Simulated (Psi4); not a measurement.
**SnO (tin(ii) oxide) at wB97X-V/def2-TZVPD (density fitting, core potential)**

Aim: the electrostatic solvation energy at fixed shape (ddPCM, dimethylsulfoxide) of SnO (tin(ii) oxide) at wB97X-V/def2-TZVPD (density fitting, core potential), from 2 runs. 

The results are computed with Psi4 1.11.

2 further runs of the same task are left out: 1 that didn't finish, 1 set aside as unsound or not needed.

## Step 1: Starting point

SnO: 2 atoms, total charge 0, spin state singlet. As SMILES, `[O]=[Sn]`. Geometry: a GFN2-xTB relaxation, a rough one for these elements and not checked as a minimum.

Bond lengths: O1–Sn2 1.804 Å.

## Step 2: Energy and one-electron properties at wB97X-V/def2-TZVPD (density fitting, core potential)

File input.in:

```
memory 1600 mb

molecule {
  0 1
  O
  Sn 1 R2

  R2 = 1.80358
  symmetry c1
}

set globals {
  basis def2-TZVPD
  scf_type df
}

E, wfn = energy("wb97x-v", return_wfn=True)
oeprop(wfn, "MULLIKEN_CHARGES")
print_variables()
```

Run with:

```
$ psi4 -n 1 input.in input.out
```

input.out, cut to the lines that bear on the results:

```text
[...]
    !!!  WARNING: ECP capability is in beta. Please check occupations closely.  !!!
[...]
  Running in c1 symmetry.
[...]
  Nuclear repulsion =   51.639067342685109
[...]
  Multiplicity = 1
[...]
  Nalpha       = 15
  Nbeta        = 15
[...]
    Number of basis functions: 96
[...]
   @DF-RKS iter   1:  -289.03037201435399   -1.32798e+00   1.10367e-02 ADIIS/DIIS
[...]
   @DF-RKS iter  10:  -289.49993056889770   -1.21763e-08   4.24103e-07 DIIS
[...]
    Orbital Energies [Eh]
    ---------------------
    Doubly Occupied:
       1A    -19.170793     2A     -5.218563     3A     -3.570289
       4A     -3.570289     5A     -3.555179     6A     -1.170376
       7A     -1.155598     8A     -1.155598     9A     -1.144013
      10A     -1.144013    11A     -0.973557    12A     -0.532156
      13A     -0.380249    14A     -0.380248    15A     -0.365498
[...]
  @DF-RKS Final Energy:  -289.49993056889770
   => Energetics <=
    Nuclear Repulsion Energy =             51.6390673426851095
    One-Electron Energy =                -583.3888778005908762
    Two-Electron Energy =                 260.6365039186124477
    DFT Exchange-Correlation Energy =     -18.5050404164135216
    Empirical Dispersion Energy =           0.0000000000000000
    VV10 Nonlocal Energy =                  0.1184163868092247
    Total Energy =                       -289.4999305688976960
[...]
 Multipole Moments:
 ------------------------------------------------------------------------------------
     Multipole            Electronic (a.u.)      Nuclear  (a.u.)        Total (a.u.)
 ------------------------------------------------------------------------------------
 L = 1.  Multiply by 2.5417464519 to convert [e a0] to [Debye]
 Dipole X            :          0.0000040            0.0000000            0.0000040
 Dipole Y            :         -0.0000016            0.0000000           -0.0000016
 Dipole Z            :         17.0024743          -15.2317011            1.7707733
 Magnitude           :                                                    1.7707733
[...]
  Mulliken Charges: (a.u.)
   Center  Symbol    Alpha    Beta     Spin     Total
       1     O     4.34125  4.34125  0.00000 -0.68250
       2    SN    10.65875 10.65875  0.00000  0.68250
   Total alpha = 15.00000, Total beta = 15.00000, Total charge =  0.00000
  Variable Map:
  ----------------------------------------------------------------------------
  "CURRENT ENERGY"              =>    -289.499930568898
  "CURRENT REFERENCE ENERGY"    =>    -289.499930568898
  "DD SOLVATION ENERGY"         =>       0.000000000000
  "DFT FUNCTIONAL TOTAL ENERGY" =>    -289.499930568898
[...]
```

It took 7.2 s on 1 thread of Intel Xeon 6975P-C (Granite Rapids), shared host; peak memory 0.37 GiB.

Atomic charges (e):

```tsv
atom	Mulliken
O1	-0.682
Sn2	+0.682
```

## Step 3: Energy and one-electron properties at wB97X-V/def2-TZVPD (density fitting, core potential, ddPCM dimethylsulfoxide)

File osn.py:

```python
import psi4

psi4.set_memory('1600 MB')
psi4.set_num_threads(1)
psi4.set_output_file('psi4.out', False)

m = psi4.geometry("""
0 1
O      0.000000     0.000000     0.000000
Sn     0.000000     0.000000     1.803580
units angstrom
symmetry c1
""")

psi4.set_options(dict(basis='def2-TZVPD', scf_type='df', ddx=True, ddx_model='pcm', ddx_solvent='dimethylsulfoxide', ddx_radii_set='uff'))

energy_value, wavefunction = psi4.energy('wb97x-v', molecule=m, return_wfn=True)
psi4.oeprop(wavefunction, 'MULLIKEN_CHARGES', title='WB97X-V')
print('E =', round(energy_value, 9))
```

Run with:

```
$ python osn.py
```

psi4.out, cut to the lines that bear on the results:

```text
[...]
    !!!  WARNING: ECP capability is in beta. Please check occupations closely.  !!!
[...]
  Running in c1 symmetry.
[...]
  Nuclear repulsion =   51.639067342685109
[...]
  Multiplicity = 1
[...]
  Nalpha       = 15
  Nbeta        = 15
[...]
    Number of basis functions: 96
[...]
   @DF-RKS iter   1:  -289.08342890219836   -1.38036e+00   1.09405e-02 ADIIS/DIIS
[...]
   @DF-RKS iter  10:  -289.52183617782879   -1.16498e-07   6.52159e-07 DIIS
[...]
    Orbital Energies [Eh]
    ---------------------
    Doubly Occupied:
       1A    -19.166387     2A     -5.211852     3A     -3.563548
       4A     -3.563548     5A     -3.548745     6A     -1.165395
       7A     -1.148694     8A     -1.148689     9A     -1.137595
      10A     -1.137595    11A     -0.975931    12A     -0.526848
      13A     -0.387987    14A     -0.387987    15A     -0.362716
[...]
  @DF-RKS Final Energy:  -289.52183617782879
   => Energetics <=
    Nuclear Repulsion Energy =             51.6390673426851095
    One-Electron Energy =                -583.3652667945563053
    Two-Electron Energy =                 260.6357160652070775
    DFT Exchange-Correlation Energy =     -18.5194558308738415
    Empirical Dispersion Energy =           0.0000000000000000
    VV10 Nonlocal Energy =                  0.1185678946376423
    DD Solvation Energy =                 -0.0304648549283983
    Total Energy =                       -289.5218361778287885
[...]
 Multipole Moments:
 ------------------------------------------------------------------------------------
     Multipole            Electronic (a.u.)      Nuclear  (a.u.)        Total (a.u.)
 ------------------------------------------------------------------------------------
 L = 1.  Multiply by 2.5417464519 to convert [e a0] to [Debye]
 Dipole X            :          0.0000070            0.0000000            0.0000070
 Dipole Y            :         -0.0000010            0.0000000           -0.0000010
 Dipole Z            :         17.8532811          -15.2317011            2.6215800
 Magnitude           :                                                    2.6215800
[...]
  Mulliken Charges: (a.u.)
   Center  Symbol    Alpha    Beta     Spin     Total
       1     O     4.43230  4.43230  0.00000 -0.86461
       2    SN    10.56770 10.56770  0.00000  0.86461
   Total alpha = 15.00000, Total beta = 15.00000, Total charge =  0.00000
```

Standard output:

```text
E = -289.521836178
```

Run time: 8.7 s. Hardware: 1 thread of Intel Xeon 6975P-C (Granite Rapids), shared host; peak memory 0.38 GiB.

Atomic charges (e):

```tsv
atom	Mulliken
O1	-0.865
Sn2	+0.865
```

## Step 4: Outcome

At wB97X-V/def2-TZVPD (density fitting, core potential):

| quantity | value |
| --- | --- |
| gas phase: total energy | -289.49993 Eh |
| gas phase: dipole moment | 4.50 D |
| gas phase: HOMO energy | -9.95 eV |
| gas phase: LUMO energy | -0.41 eV |
| gas phase: HOMO–LUMO gap | 9.54 eV |
| ddPCM, dimethylsulfoxide: total energy | -289.52184 Eh |
| ddPCM, dimethylsulfoxide: dipole moment | 6.66 D |
| ddPCM, dimethylsulfoxide: HOMO energy | -9.87 eV |
| ddPCM, dimethylsulfoxide: LUMO energy | -1.68 eV |
| ddPCM, dimethylsulfoxide: HOMO–LUMO gap | 8.19 eV |
| ddPCM, dimethylsulfoxide: solvent term in the energy | -80.0 kJ/mol |
| energy change from gas to solvent at fixed shape | -0.596 eV |

What this shows: The solvent model (ddPCM, dimethylsulfoxide) lowers the energy by 0.60 eV (−57.5 kJ/mol) at the same shape. It holds the electrostatic part alone, without cavity or dispersion terms.
